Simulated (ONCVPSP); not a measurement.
**Lanthanum: generating and testing an ONCV potential**

Task: generate the file, and judge it by its errors in other configurations, its logarithmic derivatives, its ghosts and its cutoff.

Method: ONCVPSP 4.0.1, LDA (Perdew-Wang 92), scalar-relativistic.

**1. Starting point**

Typed settings, in words:

| Property | Result |
| --- | --- |
| element | lanthanum (La, Z = 57) |
| type | optimised norm-conserving Vanderbilt (ONCV) |
| frozen core | [Kr] |
| valence charge | 21 |
| reference configuration | 4d10 5s2 5p6 5d1.5 6s1.5 |
| partial waves | 5s+6s: rc 2.70 bohr, ncon 4, nbas 9, qcut 5.7 1/bohr, 2 projectors; 5p: rc 1.90 bohr, ncon 4, nbas 9, qcut 3.6 1/bohr, 2 projectors, debl 2.1 Ha; 4d+5d: rc 1.35 bohr, ncon 3, nbas 7, qcut 13.5 1/bohr, 2 projectors; f scattering state at 0.46 Ha: rc 2.20 bohr, ncon 3, nbas 8, qcut 5.2 1/bohr, 2 projectors, debl 2.5 Ha |
| local potential | polynomial inside 0.90 bohr (lpopt 2, dvloc0 4 Ha) |
| core correction | Teter function, fcfact 2.75, rcfact 1.1 |

An earlier all-electron run gives the scale for the radii.

All-electron outer shells of the reference configuration (LDA (PZ), scalar-relativistic, ld1.x):

```json
{"shell": "4d", "level (eV)": "-102.96", "outermost node (bohr)": "0.32", "outermost maximum (bohr)": "0.68"}
{"shell": "5s", "level (eV)": "-38.25", "outermost node (bohr)": "0.77", "outermost maximum (bohr)": "1.41"}
{"shell": "5p", "level (eV)": "-21.72", "outermost node (bohr)": "0.83", "outermost maximum (bohr)": "1.58"}
{"shell": "4f", "level (eV)": "-3.75", "outermost node (bohr)": "–", "outermost maximum (bohr)": "0.75"}
{"shell": "6s", "level (eV)": "-3.55", "outermost node (bohr)": "1.87", "outermost maximum (bohr)": "3.84"}
{"shell": "5d", "level (eV)": "-2.72", "outermost node (bohr)": "0.95", "outermost maximum (bohr)": "2.27"}
{"shell": "6p", "level (eV)": "-1.27", "outermost node (bohr)": "2.22", "outermost maximum (bohr)": "5.11"}
```

**2. The generation run**

File La.dat:

```
# ATOM AND REFERENCE CONFIGURATION
# atsym  z   nc   nv     iexc    psfile
  La 57.00    8    5  -001012      upf
#
#   n    l    f
    1    0    2.00
    2    0    2.00
    2    1    6.00
    3    0    2.00
    3    1    6.00
    3    2   10.00
    4    0    2.00
    4    1    6.00
    4    2   10.00
    5    0    2.00
    5    1    6.00
    5    2    1.50
    6    0    1.50
#
# PSEUDOPOTENTIAL AND OPTIMIZATION
# lmax
    3
#
#   l,   rc,      ep,       ncon, nbas, qcut
    0    2.70    0.00    4    9    5.70
    1    1.90    0.00    4    9    3.60
    2    1.35    0.00    3    7   13.50
    3    2.20    0.46    3    8    5.20
#
# LOCAL POTENTIAL
# lloc, lpopt,  rc(5),   dvloc0
    4    2    0.90    4.00
#
# VANDERBILT-KLEINMAN-BYLANDER PROJECTORs
# l, nproj, debl
    0    2    3.90
    1    2    2.10
    2    2    2.20
    3    2    2.50
#
# MODEL CORE CHARGE
# icmod, fcfact, rcfact
    3    2.75    1.10
#
# LOG DERIVATIVE ANALYSIS
# epsh1, epsh2, depsh
   -5.00    5.00    0.04
#
# OUTPUT GRID
# rlmax, drl
    6.00    0.01
#
# TEST CONFIGURATIONS
# ncnf
    4
# nvcnf
#   n    l    f
    5
    4    2   10.00
    5    0    2.00
    5    1    6.00
    5    2    1.00
    6    0    2.00
#
    5
    4    2   10.00
    5    0    2.00
    5    1    6.00
    5    2    1.00
    6    0    1.00
#
    5
    4    2   10.00
    5    0    2.00
    5    1    6.00
    5    2    1.00
    6    0    0.00
#
    6
    4    2   10.00
    5    0    2.00
    5    1    6.00
    5    2    1.00
    6    0    0.00
    4    3    1.00
#
```

The run is started by

```bash
oncvpsp.x < La.dat > La.out
```

What the program wrote to La.out (without the consistency checks and plot data):

```text
ONCVPSP  (Optimized Norm-Conservinng Vanderbilt PSeudopotential)
scalar-relativistic version 4.0.1

#   n    l    f        energy (Ha)
    1    0    2.00    -1.4226156E+03
    2    0    2.00    -2.2647872E+02
    2    1    6.00    -2.0308306E+02
    3    0    2.00    -4.8399249E+01
    3    1    6.00    -4.0927729E+01
    3    2   10.00    -3.0164072E+01
    4    0    2.00    -9.7355159E+00
    4    1    6.00    -7.3036232E+00
    4    2   10.00    -3.7839198E+00
    5    0    2.00    -1.4058261E+00
    5    1    6.00    -7.9814332E-01
    5    2    1.50    -9.9670992E-02
    6    0    1.50    -1.3034232E-01

Reference configufation results
  iterations    26
  all-electron total energy (Ha)   -8.48685911D+03

Begin loop to  construct optimized pseudo wave functions
and semi-local pseudopoentials for all angular momenta

Calculating optimized projector #   1

 for l=   0

    Fraction of norm inside rc  0.972360
    Optimizing pswf for qcut=   5.69 a_B^-1,  ecut=  16.20 Ha
    Residual kinetic energy error=  6.74D-09 Ha

    Energy error per electron        Cutoff
         Ha          eV             Ha
         0.01000     0.27211        6.28
         0.00100     0.02721        8.76
         0.00010     0.00272       10.76
         0.00001     0.00027       12.56

Calculating optimized projector #   2

 for l=   0

    Fraction of norm inside rc  0.094598
    Optimizing pswf for qcut=   5.69 a_B^-1,  ecut=  16.20 Ha
    Residual kinetic energy error=  1.39D-08 Ha

    Energy error per electron        Cutoff
         Ha          eV             Ha
         0.01000     0.27211        4.39
         0.00100     0.02721        8.04
         0.00010     0.00272       10.43
         0.00001     0.00027       12.44

   Wellstate for l =  1  n =  7
     eigenvalue =   1.3019
     asymptotic potential =   1.8019
     half-point radius =  4.5149

Calculating optimized projector #   1

 for l=   1

    Fraction of norm inside rc  0.603772
    Optimizing pswf for qcut=   3.61 a_B^-1,  ecut=   6.52 Ha
    Residual kinetic energy error=  5.93D-03 Ha

    Energy error per electron        Cutoff
         Ha          eV             Ha
         0.01000     0.27211        4.06
         0.00100     0.02721       42.42
         0.00010     0.00272       74.20
         0.00001     0.00027       93.94

Calculating optimized projector #   2

 for l=   1

    Fraction of norm inside rc  0.084045
    Optimizing pswf for qcut=   3.61 a_B^-1,  ecut=   6.52 Ha
    Residual kinetic energy error=  5.94D-03 Ha

    Energy error per electron        Cutoff
         Ha          eV             Ha
         0.01000     0.27211        4.41
         0.00100     0.02721       14.81
         0.00010     0.00272       35.94
         0.00001     0.00027       72.95

Calculating optimized projector #   1

 for l=   2

    Fraction of norm inside rc  0.960068
    Optimizing pswf for qcut=  13.50 a_B^-1,  ecut=  91.12 Ha
    Residual kinetic energy error=  1.07D-08 Ha

    Energy error per electron        Cutoff
         Ha          eV             Ha
         0.01000     0.27211       50.68
         0.00100     0.02721       60.85
         0.00010     0.00272       69.47
         0.00001     0.00027       76.39

Calculating optimized projector #   2

 for l=   2

    Fraction of norm inside rc  0.045201
    Optimizing pswf for qcut=  13.50 a_B^-1,  ecut=  91.12 Ha
    Residual kinetic energy error=  6.91D-09 Ha

    Energy error per electron        Cutoff
         Ha          eV             Ha
         0.01000     0.27211       40.29
         0.00100     0.02721       53.06
         0.00010     0.00272       63.72
         0.00001     0.00027       72.54

WARNING wellstate: localized bound state found for n= 4 l= 3
WARNING this state with energy -0.13810027
WARNING will be used for the first projector

   Wellstate for l =  3  n =  6
     eigenvalue =   2.3619
     asymptotic potential =   2.8619
     half-point radius =  3.4806

Calculating optimized projector #   1

 for l=   3

    Fraction of norm inside rc  0.918826
    Optimizing pswf for qcut=   5.19 a_B^-1,  ecut=  13.49 Ha
    Residual kinetic energy error=  2.54D-02 Ha

    Energy error per electron        Cutoff
         Ha          eV             Ha
         0.01000     0.27211       23.34
         0.00100     0.02721       72.86

Calculating optimized projector #   2

 for l=   3

    Fraction of norm inside rc  0.338292
    Optimizing pswf for qcut=   5.19 a_B^-1,  ecut=  13.49 Ha
    Residual kinetic energy error=  3.99D-01 Ha

    Energy error per electron        Cutoff
         Ha          eV             Ha
         0.01000     0.27211       73.80
         0.00100     0.02721      119.98

Construct Vanderbilt / Kleinmman-Bylander projectors

B matrix Hermiticity error, ll=   0
   1   2    8.3462E-05

  Orthonormal projector coefficients  9.5882E+00  8.9433E-01

B matrix Hermiticity error, ll=   1
   1   2   -1.9156E-04

  Orthonormal projector coefficients  8.9535E+00  1.9811E+00

B matrix Hermiticity error, ll=   2
   1   2    5.5050E-04

  Orthonormal projector coefficients -8.6063E+00 -1.6630E+00

B matrix Hermiticity error, ll=   3
   1   2   -3.0234E-04

  Orthonormal projector coefficients -9.0659E+00 -3.9544E+00

Model core correction analysis
  based on d2Exc/dn_idn_j

d2excae - all-electron derivatives

   -2.905700D-02   -7.710013D-03   -5.083471D-03   -1.366865D-03
   -6.815608D-04
   -7.709918D-03   -2.329824D-02   -2.061770D-02   -8.567210D-03
   -1.929641D-03
   -5.083439D-03   -2.061774D-02   -2.047993D-02   -1.144191D-02
   -3.149837D-03
   -1.366870D-03   -8.567221D-03   -1.144177D-02   -1.572220D-02
   -1.337814D-02
   -6.815661D-04   -1.929596D-03   -3.149482D-03   -1.337322D-02
   -2.185887D-02

d2excps - pseudofunction derivatives with no core correction

   -4.777266D-02   -1.397225D-02   -7.252311D-03   -2.211987D-03
   -1.231007D-03
   -1.397241D-02   -2.197783D-02   -2.007587D-02   -8.324427D-03
   -1.895582D-03
   -7.252378D-03   -2.007580D-02   -2.090568D-02   -1.150758D-02
   -3.129081D-03
   -2.212047D-03   -8.324396D-03   -1.150745D-02   -1.582537D-02
   -1.336973D-02
   -1.231040D-03   -1.895528D-03   -3.128725D-03   -1.336481D-02
   -2.185686D-02

rms 2nd derivative error    4.208579E-03

rmatch, rhocmatch    0.6367   42.4832

Teter function model core charge with specified parameters

d2excps - pseudofunction derivatives with core correction

   -4.254930D-02   -1.314180D-02   -7.058442D-03   -1.917458D-03
   -1.158910D-03
   -1.314189D-02   -2.176401D-02   -2.004241D-02   -8.276013D-03
   -1.878919D-03
   -7.058488D-03   -2.004234D-02   -2.089604D-02   -1.149782D-02
   -3.126081D-03
   -1.917488D-03   -8.275982D-03   -1.149769D-02   -1.580762D-02
   -1.336567D-02
   -1.158936D-03   -1.878865D-03   -3.125724D-03   -1.336076D-02
   -2.185552D-02

rms 2nd derivative error    3.183048E-03

Pseudoatom total energy -185.193025

Diagnostic tests using Vanderbilt-Kleinman-Bylander pseudopotentials
  1 or more projectors used as specified by nproj input data

   l    rcore       rmatch      e in        delta e   norm test  slope test

   0   2.7078737   2.7900906  -1.4058261  -0.0000096   0.9997265   0.9997138
   0   2.7078737   2.7900906  -0.1303423   0.0000006   1.0000145   1.0000108

   1   1.9026002   1.9603673  -0.7981433  -0.0000051   1.0000695   1.0000851
   1   1.9026002   1.9603673   1.3018567   0.0000053   1.0003512   1.0003512

   2   1.3528905   1.3939672  -3.7839198  -0.0000235   1.0003138   1.0003250
   2   1.3528905   1.3939672  -0.0996710   0.0000220   1.0001338   1.0001223

   3   2.2095156   2.2766012  -0.1381003  -0.0004905   0.9984205   0.9975937
   3   2.2095156   2.2766012   2.3618997  -0.0021974   0.9995869   0.9995869

 Testing for bound ghosts
   n   l    E NL Schr. Eq   E Basis Diag.   E Cutoff

   1   0       -1.405836       -1.405785     47.94
       0                       -1.362995     47.94  WARNING - GHOST(-)
   2   0       -0.130342       -0.119070     47.94

   2   1       -0.798148       -0.797870    109.04

   3   2       -3.783943       -3.783928    142.43
   4   2       -0.099649        0.025010    142.43

   4   3       -0.138591       -0.137254     79.78

 Testing for highly-localized positive-energy ghosts
       l    <radius>/rc     E Basis Diag.   E Cutoff

Test configuration 0

   n   l     f        eae           eps        diff
   1   0  2.0000-1422.61558453
   2   0  2.0000 -226.47871629
   2   1  6.0000 -203.08305712
   3   0  2.0000  -48.39924878
   3   1  6.0000  -40.92772860
   3   2 10.0000  -30.16407154
   4   0  2.0000   -9.73551591
   4   1  6.0000   -7.30362321
   4   2 10.0000   -3.78391983   -3.78394330   -2.35D-05
   5   0  2.0000   -1.40582611   -1.40583567   -9.56D-06
   5   1  6.0000   -0.79814332   -0.79814845   -5.13D-06
   5   2  1.5000   -0.09967099   -0.09964902    2.20D-05
   6   0  1.5000   -0.13034232   -0.13034168    6.43D-07

    Total energies and differences
      AE_ref= -8.48685911D+03  AE_tst= -8.48685911D+03  dif=  0.00D+00
      PS_ref= -1.85193025D+02  PS_tst= -1.85193025D+02  dif= -1.15D-11
      PSP excitation error=  1.15D-11

Test configuration 1

   n   l     f        eae           eps        diff
   1   0  2.0000-1422.64643544
   2   0  2.0000 -226.51120768
   2   1  6.0000 -203.11544790
   3   0  2.0000  -48.43135200
   3   1  6.0000  -40.95983079
   3   2 10.0000  -30.19632039
   4   0  2.0000   -9.76725850
   4   1  6.0000   -7.33535285
   4   2 10.0000   -3.81567824   -3.81520664    4.72D-04
   5   0  2.0000   -1.43585263   -1.43563791    2.15D-04
   5   1  6.0000   -0.82606748   -0.82595267    1.15D-04
   5   2  1.0000   -0.11774910   -0.11774609    3.01D-06
   6   0  2.0000   -0.14012889   -0.14011637    1.25D-05

    Total energies and differences
      AE_ref= -8.48685911D+03  AE_tst= -8.48687239D+03  dif= -1.33D-02
      PS_ref= -1.85193025D+02  PS_tst= -1.85206340D+02  dif= -1.33D-02
      PSP excitation error=  3.99D-05

Test configuration 2

   n   l     f        eae           eps        diff
   1   0  2.0000-1422.86569112
   2   0  2.0000 -226.72973320
   2   1  6.0000 -203.33400137
   3   0  2.0000  -48.64989461
   3   1  6.0000  -41.17837119
   3   2 10.0000  -30.41482674
   4   0  2.0000   -9.98548351
   4   1  6.0000   -7.55351775
   4   2 10.0000   -4.03369482   -4.03334316    3.52D-04
   5   0  2.0000   -1.65234494   -1.65231698    2.80D-05
   5   1  6.0000   -1.04149987   -1.04142796    7.19D-05
   5   2  1.0000   -0.31919522   -0.31916402    3.12D-05
   6   0  1.0000   -0.31597326   -0.31596498    8.27D-06

    Total energies and differences
      AE_ref= -8.48685911D+03  AE_tst= -8.48664609D+03  dif=  2.13D-01
      PS_ref= -1.85193025D+02  PS_tst= -1.84980022D+02  dif=  2.13D-01
      PSP excitation error=  1.69D-05

Test configuration 3

   n   l     f        eae           eps        diff
   1   0  2.0000-1423.12150681
   2   0  2.0000 -226.98449217
   2   1  6.0000 -203.58879519
   3   0  2.0000  -48.90456942
   3   1  6.0000  -41.43304208
   3   2 10.0000  -30.66946812
   4   0  2.0000  -10.23942018
   4   1  6.0000   -7.80733226
   4   2 10.0000   -4.28722561   -4.28690637    3.19D-04
   5   0  2.0000   -1.90249656   -1.90277225   -2.76D-04
   5   1  6.0000   -1.28919513   -1.28918808    7.05D-06
   5   2  1.0000   -0.54617295   -0.54610608    6.69D-05

    Total energies and differences
      AE_ref= -8.48685911D+03  AE_tst= -8.48623645D+03  dif=  6.23D-01
      PS_ref= -1.85193025D+02  PS_tst= -1.84570321D+02  dif=  6.23D-01
      PSP excitation error= -4.38D-05

Test configuration 4

   n   l     f        eae           eps        diff
   1   0  2.0000-1422.57534927
   2   0  2.0000 -226.41477871
   2   1  6.0000 -203.02290087
   3   0  2.0000  -48.29833597
   3   1  6.0000  -40.82769259
   3   2 10.0000  -30.06759665
   4   0  2.0000   -9.65512156
   4   1  6.0000   -7.22994325
   4   2 10.0000   -3.72351429   -3.81081336   -8.73D-02
   5   0  2.0000   -1.46828033   -1.47233910   -4.06D-03
   5   1  6.0000   -0.88573433   -0.88543363    3.01D-04
   5   2  1.0000   -0.23177185   -0.22722397    4.55D-03
   4   3  1.0000   -0.14330042   -0.20227722   -5.90D-02

    Total energies and differences
      AE_ref= -8.48685911D+03  AE_tst= -8.48661285D+03  dif=  2.46D-01
      PS_ref= -1.85193025D+02  PS_tst= -1.84982562D+02  dif=  2.10D-01
      PSP excitation error=  3.58D-02
```

Run time: 8.6 s. Hardware: 1 thread, shared host.

The projector energies used in the f channel were -0.138, 2.362 Ha; the program set a typed value aside.

Partial waves on a coarse radial grid (AE all-electron, PS pseudo):

```
r (bohr)    4d AE   4d PS    5p AE   5p PS
   0.135  -0.6686  0.0456   0.1330  0.0124
   0.270  -0.3083  0.3001   0.1888  0.0522
   0.405   0.5801  0.7368  -0.2650  0.1191
   0.540   1.1244  1.1298  -0.4523  0.2034
   0.675   1.2663  1.2896  -0.3227  0.2970
   0.810   1.1712  1.2083  -0.0420  0.4002
   0.945   0.9810  1.0024   0.2572  0.5087
   1.080   0.7757  0.7812   0.5080  0.6075
   1.215   0.5914  0.5917   0.6886  0.6891
   1.350   0.4401  0.4399   0.8004  0.7601
   1.485   0.3219  0.3218   0.8543  0.8202
   1.620   0.2325  0.2324   0.8635  0.8510
   1.755   0.1663  0.1663   0.8409  0.8396
   1.890   0.1182  0.1181   0.7971  0.7971
   2.025   0.0835  0.0835   0.7406  0.7405
   2.160   0.0587  0.0587   0.6775  0.6775
   2.295   0.0412  0.0412   0.6124  0.6123
   2.430   0.0288  0.0288   0.5482  0.5482
   2.565   0.0201  0.0201   0.4870  0.4870
   2.700   0.0140  0.0140   0.4299  0.4299
   2.835   0.0097  0.0097   0.3776  0.3775
   2.970   0.0068  0.0068   0.3302  0.3302
   3.105   0.0047  0.0047   0.2877  0.2877
   3.240   0.0033  0.0033   0.2499  0.2499
   3.375   0.0023  0.0023   0.2166  0.2165
   3.510   0.0016  0.0016   0.1872  0.1872
```

Densities times 4π (e/bohr³); a dash where the program caps the true core:

```
r (bohr)  pseudo valence  true core  model core
   0.135           2.208          –       103.8
   0.405              35      167.8       39.08
   0.675              39      35.53       4.353
   0.945           14.14      6.757     0.04067
   1.215           5.364     0.8877    0.001975
   1.485           3.124     0.1025   8.732e-05
   1.755           2.003    0.01127       1e-07
   2.025           1.146   0.001222   2.463e-06
   2.295           0.635  0.0001323           0
   2.565          0.3585  1.442e-05           0
   2.835          0.2141  1.566e-06           0
   3.105          0.1374      2e-07           0
   3.375         0.09455          0           0
```

**3. The configuration tests of the same run**

Energies count from the reference configuration 4d10 5s2 5p6 5d1.5 6s1.5; the error is all-electron less pseudo.

| valence configuration | charge | ΔE all-electron (eV) | error AE − PS (meV) |
| --- | --- | --- | --- |
| 4d10 5s2 5p6 5d1 6s2 | 0 | -0.361 | +1.1 |
| 4d10 5s2 5p6 5d1 6s1 | +1 | 5.797 | +0.5 |
| 4d10 5s2 5p6 5d1 6s0 | +2 | 16.943 | -1.2 |
| 4d10 4f1 5s2 5p6 5d1 6s0 | +1 | 6.701 | +974 |

**4. Does it scatter like the atom?**

Taken from the files of the generation run. The phase is arctan(r·R′/R) of the radial function R, unwrapped, with energies in Ha. A pole is an energy at which the radial function vanishes at the test radius. The pseudo phase is shifted by a multiple of π to meet the all-electron one at the reference energy. Levels narrower than the energy grid can be missing from the poles. Where the grid stepped over a known ghost or core level, its pole and its step of π were put in at the level's energy. The last column is the largest difference on the grid between −0.5 and +0.5 Ha.

| channel | radius (bohr) | reference (Ha) | poles AE | poles PS | window around the reference with phases within 0.05 rad (Ha) | largest difference near zero (rad) |
| --- | --- | --- | --- | --- | --- | --- |
| s | 2.74 | -0.13 | -1.30, 2.15 | -1.36, -1.30, 2.13 | -1.4 to 3.6 | 0.000 |
| p | 1.93 | -0.80 | 0.74 | 0.74, 4.16 | below 3.1 | 0.000 |
| d | 1.37 | -0.10 | -3.32 | -3.32 | the whole range | 0.000 |
| f | 2.24 | -0.14 | -0.00, 3.22 | -0.00, 3.26 | below 4.3 | 0.010 |

Phases (rad) along the scan:

```
E (Ha)    f AE    f PS    p AE    p PS
 -4.96   1.410   1.407   1.332   1.331
 -4.48   1.401   1.397   1.309   1.308
 -4.00   1.390   1.386   1.278   1.277
 -3.52   1.376   1.372   1.236   1.234
 -3.04   1.360   1.355   1.171   1.169
 -2.56   1.338   1.334   1.060   1.058
 -2.08   1.309   1.304   0.830   0.828
 -1.60   1.265   1.260   0.229   0.227
 -1.12   1.188   1.182  -0.745  -0.745
 -0.64   0.981   0.974  -1.212  -1.212
 -0.16  -1.127  -1.129  -1.403  -1.403
  0.32  -1.903  -1.902  -1.507  -1.507
  0.80  -2.441  -2.428  -1.578  -1.578
  1.28  -3.721  -3.702  -1.637  -1.637
  1.76  -4.336  -4.334  -1.695  -1.695
  2.24  -4.537  -4.537  -1.763  -1.765
  2.72  -4.639  -4.638  -1.860  -1.870
  3.20  -4.710  -4.705  -2.034  -2.110
  3.68  -4.773  -4.760  -2.462  -3.404
  4.16  -4.849  -4.814  -3.470  -4.714
  4.64  -4.976  -4.881  -4.132  -5.465
```

**5. Convergence and ghost test**

Read off the output, the cutoffs (Ha) at which the residual kinetic energy of the hardest occupied pseudo-wave falls to 1 and 0.1 mHa per electron: 61 Ha and 74 Ha.

The program's own ghost test: GHOST(-) flagged for s at -37.1 eV; no localised positive-energy state flagged.

Cutoff (Ha) at which the first wave of each channel reaches a given error (Ha per electron):

```
  error    s     p     d     f
1.0e-02  6.3   4.1  50.7  23.3
3.2e-03  7.6  12.8  56.0  55.8
1.0e-03  8.8  42.4  60.9  72.9
3.2e-04  9.9  67.8  65.4  97.8
```

**6. Results**

```
                                                quantity                                   value
  cutoffs for 1 and 0.1 mHa per electron, occupied waves                         61 Ha and 74 Ha
                                            bound ghosts                          s at -37.09 eV
                                          GHOST(+) flags                      none at low energy
                            largest test error (AE − PS)  +974 meV, for 4d10 4f1 5s2 5p6 5d1 6s0
largest phase difference near zero energy, channels read                               0.010 rad
 rms error of d²Exc/dn², without and with the model core                       4.21 and 3.18 mHa
                 projector energies reset by the program                     f: -0.138, 2.362 Ha
```

**Reading.** A bound ghost (s) makes it unfit for use: electrons can fall into a state that the atom doesn't have. By total energies transferability is poor: the largest error is 974 meV on 6.7 eV, for 4d10 4f1 5s2 5p6 5d1 6s0. By its cutoff, 61 Ha for the looser tolerance, it is hard. That counts occupied waves only; other projectors can need more. Near zero energy the phases of the channels with partial waves agree within 0.010 rad. All of this concerns the isolated atom, not yet a solid.
